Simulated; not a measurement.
# AlCuBr4: a trial structure relaxed, part 3 of 3

Aim: relax AlCuBr4 from this start, HoCdCu4 type (F-43m, No. 216), and see where it ends.

DFT PBE, scalar-relativistic, plane waves, PAW.

## (4) Second relaxation

File input.yaml:

```yaml
crystal:
  lattice:
    - [0.0, 4.4920602206, 4.4920602206]
    - [4.4920602206, 0.0, 4.4920602206]
    - [4.4920602206, 4.4920602206, 0.0]
  atoms:
    - { symbol: Al, position: [0.25, 0.25, 0.25] }
    - { symbol: Cu, position: [0.0, 0.0, 0.0] }
    - { symbol: Br, position: [0.6260930518, 0.1217208445, 0.6260930518] }
    - { symbol: Br, position: [0.6260930518, 0.6260930518, 0.1217208445] }
    - { symbol: Br, position: [0.6260930518, 0.6260930518, 0.6260930518] }
    - { symbol: Br, position: [0.1217208445, 0.6260930518, 0.6260930518] }
basis:
  ecutwfc: 420
kpoints:
  mp_grid: { grid: [8, 8, 8] }
hamiltonian:
  xc: pbe
scf:
  occupations: { method: gaussian, width: 0.1 }
output:
  forces: true
  stress: true
  eigenvalues: true
  write_density: true
  write_potential: true
  elf: true
  volumetric_format: npy
relax:
  adjacent_minimum: "off"
  f_tol: 0.01
  max_steps: 80
  cell: { stress_tol: 0.05 }
```

The run is started by

```console
> dft run input.yaml --threads 1 --pin off --max-ram 2560MiB --backend cpu --events-out ev --progress --plain --runs-dir out
```

The log of the run:

```text
Warning: RAYON_NUM_THREADS=1 ignored (pool sized by the plan → 1); use --threads N
Engine: dft, aarch64-unknown-linux-gnu
Pseudopotentials: kind: paw
Pseudopotential: Al, paw, valence charge 3, recommended cutoff 420 eV (normal), Al.paw
Pseudopotential: Cu, paw, valence charge 19, recommended cutoff 420 eV (normal), Cu.paw
Pseudopotential: Br, paw, valence charge 7, recommended cutoff 420 eV (normal), Br.paw
Functional definition: PBE
  parameter kappa = 0.804
  parameter beta = 0.06672455060314922
  exchange = pbe_x(kappa = kappa, mu = beta*pi^2/3)
  correlation = pbe_c(beta = beta)
Crystal: 6 atoms, lattice volume = 181.287 Å³
Basis set: ecut = 420 eV, 3527 PW (Γ), exchange–correlation on 90×90×90 points (8 copies of the dense FFT grid, shifted against one another)
Bands: 31, of which v1, the nominal top of the filled ones, is band 25 counted from 1 (24 counted from 0)
Symmetry: 24 space group operations
Space group: F-43m (ITA 216), of the structure as read, at distance tolerance 5.7e-5 Å
k-points: 29 of 512 (time reversal used)
Non-local potential: Al, projectors of the file, l = 0: 2, l = 1: 2, l = 2: 1
Non-local potential: Cu, projectors of the file, l = 0: 3, l = 1: 2, l = 2: 3, l = 3: 1
Non-local potential: Br, projectors of the file, l = 0: 2, l = 1: 2, l = 2: 2
PAW form: soft (Blöchl's): semilocal exchange-correlation on the pseudo side does not see the compensation charge
PAW one-centre angular grid: Al, 110 points (default); XC on 64 Gauss nodes
PAW one-centre angular grid: Cu, 590 points (default); XC on 64 Gauss nodes
PAW one-centre angular grid: Br, 110 points (default); XC on 64 Gauss nodes
Initial density: superposition of atomic densities (neutral atoms: chi_scale 0, normalization atom), corrected by the library's trained network
Initial wavefunctions: pseudopotential atomic-orbital guess
Functional: x = pbe(κ = 0.804, μ = 0.2195149727645171), c = pbe(β = 0.06672455060314922)
SCF iter   1: F=—  HF=-18290.981016 eV  |F-HF|=—  |Δ(HF+E_count)|=         —  Δρ=5.24e-3  dr2=1.85e-1  ethr=1.77e-3  ⟨swp⟩=9.2  Hψ=4510  notcnv=0
preconditioner: auto → Kerker (q_TF=auto, 2.201 Å⁻¹)  [metal: Δε(μ)=0.049 eV  Ē_g=6.698 eV  σ=0.100 eV  W_gap=0.27  n_scr=26 (ndim 8)  ℏωp=17.9 eV  f_vac=0.000  D(μ)=8.37/eV (n_scr^D=64)]
SCF iter   2: F=—  HF=-18290.958778 eV  |F-HF|=—  |Δ(HF+E_count)|=   2.22e-2  Δρ=2.18e-3  dr2=3.98e-2  ethr=3.69e-4  ⟨swp⟩=1.1  Hψ=1134  notcnv=0
SCF iter   3: F=—  HF=-18290.954726 eV  |F-HF|=—  |Δ(HF+E_count)|=   4.05e-3  Δρ=9.69e-4  dr2=2.83e-3  ethr=7.97e-5  ⟨swp⟩=1.1  Hψ=891  notcnv=0
SCF iter   4: F=—  HF=-18290.955304 eV  |F-HF|=—  |Δ(HF+E_count)|=   5.78e-4  Δρ=9.26e-4  dr2=5.73e-3  ethr=5.65e-6  ⟨swp⟩=2.5  Hψ=1456  notcnv=0
SCF iter   5: F=—  HF=-18290.954811 eV  |F-HF|=—  |Δ(HF+E_count)|=   4.94e-4  Δρ=5.56e-4  dr2=1.45e-3  ethr=5.65e-6  ⟨swp⟩=2.0  Hψ=1032  notcnv=0
SCF iter   6: F=—  HF=-18290.954610 eV  |F-HF|=—  |Δ(HF+E_count)|=   2.01e-4  Δρ=1.48e-4  dr2=1.16e-4  ethr=2.91e-6  ⟨swp⟩=2.0  Hψ=1397  notcnv=0
SCF iter   7: F=—  HF=-18290.954605 eV  |F-HF|=—  |Δ(HF+E_count)|=   4.39e-6  Δρ=1.99e-5  dr2=1.42e-6  ethr=2.32e-7  ⟨swp⟩=1.0  Hψ=887  notcnv=0
SCF iter   8: F=—  HF=-18290.954670 eV  |F-HF|=—  |Δ(HF+E_count)|=   6.51e-5  Δρ=1.01e-5  dr2=6.81e-7  ethr=2.84e-9  ⟨swp⟩=2.0  Hψ=1368  notcnv=0
SCF iter   9: F=—  HF=-18290.954670 eV  |F-HF|=—  |Δ(HF+E_count)|=   3.08e-8  Δρ=9.16e-6  dr2=5.90e-7  ethr=1.36e-9  ⟨swp⟩=1.0  Hψ=887  notcnv=0
SCF iter  10: F=-18290.954670 eV  HF=-18290.954670 eV  |F-HF|=1.21e-8  |Δ(HF+E_count)|=   6.01e-8  Δρ=1.44e-6  dr2=1.53e-8  ethr=2.00e-10  ⟨swp⟩=9.7  Hψ=6247  notcnv=0
SCF 1 converged in 10 iterations: F = -18290.954670 eV  dr2 = 1.53e-8
relax step   1: F+E_penalty+E_count = -18290.95467036 eV  Δ(F+E_penalty+E_count) = +0.000e0 eV  max|allowed force component| = 3.686e-3 eV/Å  Δτ_max = 0.0000 Å  P = -0.026 GPa  Ω = 181.287 Å³  (10 SCF iters, dr2 threshold 1.00e-7 eV, accepted)
Initial density: handed on by an earlier stage of this run
Initial wavefunctions: pseudopotential atomic-orbital guess (no wavefunctions were taken with the density)
iter 1 solved again at ethr=1.07e-7 eV; its pass at ethr=3.10e-3 eV (dr2=5.36e-5 eV) is discarded
SCF iter   1: F=—  HF=-18290.954614 eV  |F-HF|=—  |Δ(HF+E_count)|=         —  Δρ=1.59e-6  dr2=1.83e-8  ethr=1.07e-7  ⟨swp⟩=4.3  Hψ=7374  notcnv=0
eigensolver tolerance schedule: the retry pair's looser diagonalisation over-reported the residual by 2920.84 of it (diagonalisation noise at 0.11 of the residual, at the tolerance the schedule requests for it); recorded, not acted on — ethr = c·dr2/N_el stays at c = 1.0e-1
preconditioner: auto → Kerker (q_TF=auto, 2.201 Å⁻¹)  [metal: Δε(μ)=0.015 eV  Ē_g=6.643 eV  σ=0.100 eV  W_gap=0.08  n_scr=26 (ndim 8)  ℏωp=17.9 eV  f_vac=0.000  D(μ)=8.69/eV (n_scr^D=64)]
SCF iter   2: F=—  HF=-18290.954670 eV  |F-HF|=—  |Δ(HF+E_count)|=   5.60e-5  Δρ=1.11e-6  dr2=4.22e-9  ethr=3.67e-11  ⟨swp⟩=2.8  Hψ=1939  notcnv=0
SCF iter   3: F=—  HF=-18290.954670 eV  |F-HF|=—  |Δ(HF+E_count)|=  1.02e-10  Δρ=1.24e-6  dr2=3.56e-9  ethr=8.44e-12  ⟨swp⟩=2.0  Hψ=1529  notcnv=0
SCF iter   4: F=—  HF=-18290.954670 eV  |F-HF|=—  |Δ(HF+E_count)|=  6.58e-10  Δρ=3.22e-7  dr2=3.70e-10  ethr=7.13e-12  ⟨swp⟩=2.0  Hψ=1078  notcnv=0
iter 5 did not close the SCF: its close was put off for the readings that it lacked (scf_convergence_deferred on its scf_iter line)
SCF iter   5: F=-18290.954670 eV  HF=-18290.954670 eV  |F-HF|=2.55e-11  |Δ(HF+E_count)|=  6.55e-11  Δρ=9.52e-8  dr2=3.90e-11  ethr=1.00e-12  ⟨swp⟩=2.4  Hψ=1248  notcnv=0
SCF iter   6: F=-18290.954670 eV  HF=-18290.954670 eV  |F-HF|=7.28e-12  |Δ(HF+E_count)|=  7.28e-12  Δρ=4.44e-8  dr2=6.17e-12  ethr=1.00e-12  ⟨swp⟩=5.2  Hψ=4522  notcnv=0
SCF 2 converged in 6 iterations: F = -18290.954670 eV  dr2 = 6.17e-12
relax step   2: F+E_penalty+E_count = -18290.95467037 eV  Δ(F+E_penalty+E_count) = -1.028e-8 eV  max|allowed force component| = 3.691e-3 eV/Å  Δτ_max = 0.0000 Å  P = -0.026 GPa  Ω = 181.287 Å³  stress off target by 2.59e-2 GPa  SCF on the basis re-selected at this cell (its energy is not comparable with the rows above)  (6 SCF iters)
basis re-selected at this cell: Δ(F+E_penalty+E_count) = -1.028e-8 eV, ΔP = +0.000 GPa vs the last step (what re-selecting the basis moved, of the pressure what is left beyond the Pulay correction that the steps carried, after the strain that the cell walked since its last selection, with what the two solves' SCF thresholds leave and, on support functions, any second-order correction that the steps lacked; it is no measure of the basis error at this ecutwfc). This SCF's stress stands 2.59e-2 GPa from its target on what of the cell is left free (relax.cell.stress_tol is 5.00e-2 GPa) and its largest allowed force component is 3.69e-3 eV/Å (relax.f_tol is 1.00e-2 eV/Å): within both
SCF converged after 6 iterations
Free energy (F): -18290.954670 eV
Harris-Foulkes:  -18290.954670 eV  (|F-HF|=7.28e-12)
Internal energy: -18290.911205 eV  (E = F + TS)
E sigma→0 (E₀):  -18290.932938 eV
Entropy (-TS):   -0.043465 eV (-7.244 meV/atom)
Fermi energy:    3.527897 eV
--- Per-component energies (eV) ---
  E_band       = -640.839005
  E_kinetic    = 843.225733
  E_local      = -7456.549182  (includes V_loc(G=0)·N_el)
  E_nonlocal   = 710.666437
  E_hartree    = 3174.439196
  E_xc         = -1171.792191
  E_vxc        = -538.331141  (∫ρ·V_xc dr)
  E_paw        = -11142.144669  (= ΣΔE_a)
  E_vpaw       = -548.729321  (= ΣTr[D̂ρ^β])
  E_aug_tail   = 0.000250  (compensation charges beyond the density's cutoff)
  E_ewald      = -3248.756780
  E_smearing   = -0.043465  (= −TS)
  E_closure    = 0.000000  (closes the sum)
  Σ components = -18290.954670   (vs F -18290.954670, Δ=0.00e0)
--- Forces (eV/Å), atoms counted from 1 ---
  atom   1  Al    -0.00000000     0.00000000    -0.00000000
  atom   2  Cu     0.00000000    -0.00000000    -0.00000000
  atom   3  Br     0.00369129    -0.00369129     0.00369129
  atom   4  Br     0.00369129     0.00369129    -0.00369129
  atom   5  Br    -0.00369129    -0.00369129    -0.00369129
  atom   6  Br    -0.00369129     0.00369129     0.00369129
  max |Σ_I F_I| component: 9.28e-17 eV/Å
--- Stress (GPa, compression-positive) ---
       -0.025890       0.000000       0.000000
       -0.000000      -0.025890      -0.000000
        0.000000      -0.000000      -0.025890
  P = ⅓ Tr σ = -0.0259 GPa (-0.259 kbar)
--- Band table (eV; the first three rows and the last of 29) ---
  k-point 0: bands = ["-107.4140", "-64.8604", "-64.8604", "-64.8604", "-11.7927", "-10.3478", "-10.3478", "-10.3478", "-1.9127", "-0.3941", "-0.3941", "-0.3941", "0.0530", "0.4655", "0.4655", "2.2696", "2.2696", "2.2696", "2.3591", "2.3591", "3.1541", "3.1541", "3.1541", "3.8192", "3.8192", "3.8192", "3.8695", "5.3145", "5.3145", "5.3145", "9.4427"]
  k-point 1: bands = ["-107.4141", "-64.8604", "-64.8604", "-64.8604", "-11.7595", "-10.4019", "-10.3493", "-10.3493", "-1.8011", "-0.5980", "-0.3364", "-0.3364", "0.3365", "0.4766", "0.4766", "2.2582", "2.2582", "2.2590", "2.3506", "2.3506", "3.0191", "3.0191", "3.1562", "3.5077", "3.7036", "3.7866", "3.7866", "5.4338", "5.4338", "5.7058", "8.9729"]
  k-point 2: bands = ["-107.4140", "-64.8604", "-64.8604", "-64.8604", "-11.6677", "-10.5433", "-10.3530", "-10.3530", "-1.5360", "-0.7792", "-0.2053", "-0.2053", "0.5558", "0.5558", "0.7407", "2.1981", "2.1981", "2.2485", "2.3369", "2.3369", "2.6481", "2.6481", "2.8154", "3.1613", "3.5190", "3.7554", "3.7554", "5.7375", "5.7375", "6.2940", "8.3803"]
  k-point 28: bands = ["-107.4140", "-64.8604", "-64.8604", "-64.8604", "-11.1963", "-11.1067", "-10.3720", "-10.3718", "-0.9500", "-0.2850", "-0.2070", "-0.2046", "1.1012", "1.1093", "1.1729", "1.2255", "1.8741", "2.1379", "2.2567", "2.2650", "2.3123", "2.3765", "2.4071", "2.5453", "3.2173", "3.2310", "4.1130", "5.7399", "6.0011", "6.7323", "8.6996"]
--- Relaxed structure (1 steps of the walk, 1 accepted, 1 SCFs on fresh bases) ---
  F+E_penalty+E_count = -18290.95467037 eV   max|allowed force component| = 3.691e-3 eV/Å   (the final SCF, on the basis selected at the relaxed cell)
  cell:  # Å, volume = 181.2870 Å³
    - [0.0, 4.4920602206, 4.4920602206]
    - [4.4920602206, 0.0, 4.4920602206]
    - [4.4920602206, 4.4920602206, 0.0]
  atoms:
    - { symbol: Al, position: [0.25, 0.25, 0.25] }
    - { symbol: Cu, position: [-1.3299546648078465e-17, -1.3299546648078465e-17, -1.3299546648078465e-17] }
    - { symbol: Br, position: [0.626093051825, 0.1217208445250001, 0.626093051825] }
    - { symbol: Br, position: [0.626093051825, 0.626093051825, 0.1217208445250001] }
    - { symbol: Br, position: [0.626093051825, 0.626093051825, 0.626093051825] }
    - { symbol: Br, position: [0.1217208445250001, 0.626093051825, 0.626093051825] }
```

It took 41 s on 1 thread of Arm Neoverse V1, shared host; peak memory 0.46 GiB.

Step by step:

```
step  E - E(step 1) (eV/cell)  largest force component (eV/Å)  pressure (GPa)  volume (Å³)
   1                   0.0000                          0.0037           -0.03       181.29
   2                   0.0000                          0.0037           -0.03       181.29
```

Step 1 is the start. Step 2 repeats the geometry before it on a plane-wave basis chosen anew for that cell, so its energy need not be comparable with the rows above.

Lengths and angles in the start's conventional setting:

|  | before | after | change |
| --- | --- | --- | --- |
| a (Å) | 8.984 | 8.984 | 0.0 % |
| b (Å) | 8.984 | 8.984 | 0.0 % |
| c (Å) | 8.984 | 8.984 | 0.0 % |
| volume (Å³/atom) | 30.21 | 30.21 | 0.0 % |
| shortest distance (Å) | 3.149 | 3.149 | 0.0 % |
| space group (0.01 Å) | F-43m | F-43m | same |

The run keeps the 24 symmetry operations of the start, so it could not have lowered the symmetry.

Axes a, b and c in the maps are those of this run's conventional cell (a, b, c = 8.984, 8.984, 8.984 Å).

Density in a lattice plane of the grid's cell (edges 8.98 and 8.98 Å, at 0.126 of the third edge), which holds Br.

Values in e/Å³, 12 rows by 12 columns:
```
0.07 0.04 0.03 0.03 0.04 0.05 0.29 1.06 1.10 0.34 0.04 0.04
0.03 0.03 0.05 0.08 0.06 0.04 0.31 1.09 1.03 0.33 0.05 0.04
0.08 0.03 0.08 0.13 0.08 0.03 0.09 0.34 0.33 0.16 0.33 0.34
0.31 0.04 0.06 0.08 0.05 0.03 0.03 0.04 0.05 0.33 1.03 1.10
0.29 0.05 0.04 0.03 0.03 0.04 0.07 0.04 0.04 0.34 1.09 1.06
0.13 0.29 0.31 0.08 0.03 0.07 0.17 0.07 0.03 0.09 0.31 0.29
0.29 1.06 1.10 0.34 0.04 0.04 0.07 0.04 0.03 0.03 0.04 0.05
0.31 1.09 1.03 0.33 0.05 0.04 0.03 0.03 0.05 0.08 0.06 0.04
0.09 0.34 0.33 0.16 0.33 0.34 0.08 0.03 0.08 0.13 0.08 0.03
0.03 0.04 0.05 0.33 1.03 1.10 0.31 0.04 0.06 0.08 0.05 0.03
0.07 0.04 0.04 0.34 1.09 1.06 0.29 0.05 0.04 0.03 0.03 0.04
0.17 0.07 0.03 0.09 0.31 0.29 0.13 0.29 0.31 0.08 0.03 0.07
```
Columns run along the first of these edges and rows up along the second, over one cell in 12 and 12 even steps from the bottom left corner. Atoms in the plane (fractional): Br at (0.37, 0.13), Br at (0.87, 0.63), Br at (0.13, 0.37), Br at (0.63, 0.87).

ELF in the same plane.

Values, 12 rows by 12 columns:
```
0.07 0.07 0.06 0.07 0.06 0.05 0.68 0.49 0.53 0.78 0.06 0.04
0.04 0.06 0.48 0.68 0.25 0.06 0.78 0.52 0.46 0.68 0.06 0.06
0.38 0.07 0.68 0.91 0.68 0.07 0.38 0.78 0.68 0.17 0.68 0.78
0.78 0.06 0.25 0.68 0.48 0.06 0.04 0.06 0.06 0.68 0.46 0.53
0.68 0.05 0.06 0.07 0.06 0.07 0.07 0.04 0.06 0.78 0.52 0.49
0.12 0.68 0.78 0.38 0.04 0.07 0.10 0.07 0.04 0.38 0.78 0.68
0.68 0.49 0.53 0.78 0.06 0.04 0.07 0.07 0.06 0.07 0.06 0.05
0.78 0.52 0.46 0.68 0.06 0.06 0.04 0.06 0.48 0.68 0.25 0.06
0.38 0.78 0.68 0.17 0.68 0.78 0.38 0.07 0.68 0.91 0.68 0.07
0.04 0.06 0.06 0.68 0.46 0.53 0.78 0.06 0.25 0.68 0.48 0.06
0.07 0.04 0.06 0.78 0.52 0.49 0.68 0.05 0.06 0.07 0.06 0.07
0.10 0.07 0.04 0.38 0.78 0.68 0.12 0.68 0.78 0.38 0.04 0.07
```
Columns run along the first of these edges and rows up along the second, over one cell in 12 and 12 even steps from the bottom left corner. Atoms in the plane (fractional): Br at (0.37, 0.13), Br at (0.87, 0.63), Br at (0.13, 0.37), Br at (0.63, 0.87).

Both are smooth fields of the valence electrons: close to the nuclei they are not physical.

The highest ELF values outside the cores: 0.97 in the shell around Al, 0.9 Å from Al; 0.90 beside Br, off the lines to its neighbours, 0.8 Å from Br; 0.90 in the shell around Br, 0.9 Å from Br.

## (5) Results

This closing draws on all 3 parts. Changes of volume or cell count from the first structure of part 1.

Formation energies count from the elements, computed with the same settings in runs not shown here.

```
                          quantity                                                                      value
               cell (conventional)  a = 8.984 Å, b = 8.984 Å, c = 8.984 Å, α = 90.00°, β = 90.00°, γ = 90.00°
                       space group                                                            F-43m (No. 216)
                            volume                                                              30.21 Å³/atom
                   gap on the mesh                                                               none (metal)
formation energy from the elements                                                             +0.745 eV/atom
```

In words: The space group stayed F-43m, and from the first guess the volume went from 28.09 to 30.21 Å³/atom. The formation energy of +0.75 eV/atom is positive, so the elements lie lower than this structure; another structure of the compound can lie lower.
